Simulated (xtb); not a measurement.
# C3H8OSe (SMILES CCC[SeH]=O): a first try and a second

Aim: a single-point energy of C3H8OSe at GFN2-xTB.

The calculation is run with xtb 6.7.1.

4 further runs of the same task are left out: 2 that didn't finish, 2 set aside as unsound or not needed.

## (1) Starting point

C3H8OSe: 13 atoms, total charge 0, spin state singlet. As SMILES, `CCC[SeH]=O`. Geometry: a GFN2-xTB relaxation, a rough one for these elements and not checked as a minimum. This is one conformer, not always the lowest.

Bond lengths: C1–C2 1.525 Å, C2–C3 1.518 Å, C3–Se4 1.981 Å, Se4–O5 1.596 Å, C1–H6 1.088 Å, C1–H7 1.088 Å, C1–H8 1.087 Å, C2–H9 1.093 Å, C2–H10 1.092 Å, C3–H11 1.094 Å, C3–H12 1.095 Å, Se4–H13 1.516 Å. Some angles: C1–C2–C3 110.7°, C2–C3–Se4 113.9°, C3–Se4–O5 103.6°, C1–C2–H9 109.4°, C1–C2–H10 109.6°, C3–C2–H9 109.7°, C3–C2–H10 109.6°, C2–C1–H6 110.5°, C2–C1–H7 110.6°, C2–C1–H8 110.3°.

## (2) First attempt

Input file mol.xyz:

```xyz
13
C3H8OSe
C      0.79104    -1.51933     0.74776
C      0.19796    -0.11428     0.74418
C     -0.02920     0.36909    -0.67699
Se    -0.79107     2.19377    -0.79309
O     -1.26473     2.30606    -2.31311
H      0.11959    -2.21842     0.25440
H      1.74525    -1.53361     0.22599
H      0.95167    -1.85849     1.76795
H     -0.74977    -0.11829     1.28766
H      0.87462     0.56994     1.26017
H     -0.72184    -0.26915    -1.23363
H      0.91001     0.42230    -1.23736
H     -2.03353     1.77040    -0.03394
```

Run with:

```bash
$ xtb mol.xyz --sp --iterations 5 --gfn 2 -u 0 --parallel 1 > run.log
```

The log of the run:

```text
* xtb version 6.7.1
   ID    Z sym.   atoms
    1    6 C      1-3
    2   34 Se     4
    3    8 O      5
    4    1 H      6-13

           -------------------------------------------------
          |                Calculation Setup                |
           -------------------------------------------------

          program call               : xtb mol.xyz --sp --iterations 5 --gfn 2 -u 0 --parallel 1
          coordinate file            : mol.xyz
          omp threads                :                     1

           -------------------------------------------------
          |                 G F N 2 - x T B                 |
           -------------------------------------------------

[... 2 lines left out ...]
        zeta-weighting                 0.500000
[... 34 lines left out ...]
          :  -> SCF convergence          0.1000000E-05 Eh   :
          :  -> wf. convergence          0.1000000E-03 e    :
[... 12 lines left out ...]
   *** convergence criteria cannot be satisfied within 5 iterations ***
[... 1 line left out ...]
         #    Occupation            Energy/Eh            Energy/eV
      -------------------------------------------------------------
         1        2.0000           -0.7720396             -21.0083
       ...           ...                  ...                  ...
        10        2.0000           -0.4923288             -13.3969
        11        2.0000           -0.4835981             -13.1594
        12        2.0000           -0.4791971             -13.0396
[... 8 lines of this table left out ...]
        21                          0.0588170               1.6005
       ...                                ...                  ...
        33                          0.8998850              24.4871
      -------------------------------------------------------------
                  HL-Gap            0.1668410 Eh            4.5400 eV
             Fermi-level           -0.3222573 Eh           -8.7691 eV

 SCC (total)                   0 d,  0 h,  0 min,  0.013 sec
 SCC setup                      ...        0 min,  0.000 sec (  1.773%)
 Dispersion                     ...        0 min,  0.000 sec (  1.096%)
 classical contributions        ...        0 min,  0.000 sec (  0.377%)
 integral evaluation            ...        0 min,  0.003 sec ( 20.910%)
 iterations                     ...        0 min,  0.004 sec ( 30.272%)
 molecular gradient             ...        0 min,  0.006 sec ( 43.395%)
 printout                       ...        0 min,  0.000 sec (  1.928%)

########################################################################
[ERROR] Program stopped due to fatal error
-3- Single point calculation terminated
-2- xtb_calculator_singlepoint: Electronic structure method terminated
-1- scf: Self consistent charge iterator did not converge
########################################################################
```

Standard error:

```text
ERROR STOP
Error termination. Backtrace:
abnormal termination of xtb
```

Wall time 0.22 s (1 thread of Intel Xeon at 2.50GHz (Skylake/Cascade Lake), shared host).

## (3) Reading the log

The run stopped without converging.

The telling line is `1- scf: Self consistent charge iterator did not converge`. 

## (4) Second attempt

Input file .CHRG:

```
0
```

Input file .UHF:

```
0
```

Input file input.xyz:

```xyz
13

C      0.79104    -1.51933     0.74776
C      0.19796    -0.11428     0.74418
C     -0.02920     0.36909    -0.67699
Se    -0.79107     2.19377    -0.79309
O     -1.26473     2.30606    -2.31311
H      0.11959    -2.21842     0.25440
H      1.74525    -1.53361     0.22599
H      0.95167    -1.85849     1.76795
H     -0.74977    -0.11829     1.28766
H      0.87462     0.56994     1.26017
H     -0.72184    -0.26915    -1.23363
H      0.91001     0.42230    -1.23736
H     -2.03353     1.77040    -0.03394
```

Run with:

```bash
$ xtb input.xyz --iterations 12 --sp --gfn 2 > run.log
```

The log of the run (excerpt; [...] marks lines left out):

```text
* xtb version 6.7.1
[...]
          :  # basis functions                  34          :
[...]
          :  # electrons                        32          :
[...]
          :  Hamiltonian                  GFN2-xTB          :
[...]
          :  net charge                          0          :
          :  unpaired electrons                  0          :
[...]
   *** convergence criteria satisfied after 12 iterations ***
[...]
         ::                     SUMMARY                     ::
         :::::::::::::::::::::::::::::::::::::::::::::::::::::
         :: total energy             -17.702848466692 Eh    ::
         :: gradient norm              0.000540621816 Eh/a0 ::
         :: HOMO-LUMO gap              4.525651048320 eV    ::
         ::.................................................::
         :: SCC energy               -17.866233878289 Eh    ::
         :: -> isotropic ES            0.034454442829 Eh    ::
         :: -> anisotropic ES          0.005395297132 Eh    ::
         :: -> anisotropic XC          0.006243647855 Eh    ::
         :: -> dispersion             -0.007297136821 Eh    ::
         :: repulsion energy           0.163385411597 Eh    ::
         :: add. restraining           0.000000000000 Eh    ::
         :: total charge               0.000000000000 e     ::
         :::::::::::::::::::::::::::::::::::::::::::::::::::::
[...]
        16        2.0000           -0.4065109             -11.0617 (HOMO)
        17                         -0.2401963              -6.5361 (LUMO)
[...]
molecular dipole:
                 x           y           z       tot (Debye)
 q only:        0.483      -0.944       1.332
   full:        0.570      -1.099       1.507       4.957
molecular quadrupole (traceless):
[...]
          | TOTAL ENERGY              -17.702848466692 Eh   |
          | GRADIENT NORM               0.000540621816 Eh/α |
          | HOMO-LUMO GAP               4.525651048320 eV   |
           -------------------------------------------------
[...]
```

Standard error:

```text
normal termination of xtb
```

Run time: 0.078 s. Hardware: 1 thread of Intel Xeon at 2.50GHz (Skylake/Cascade Lake), shared host.

## (5) Results

Level: GFN2-xTB.

| quantity | value |
| --- | --- |
| total energy | -17.70285 Eh |
| dipole moment | 4.96 D |
| HOMO energy | -11.06 eV |
| LUMO energy | -6.54 eV |
| HOMO–LUMO gap | 4.53 eV |
| dispersion energy | -19.16 kJ/mol |
| mean polarisability (D4 model) | 71.4 bohr³ |
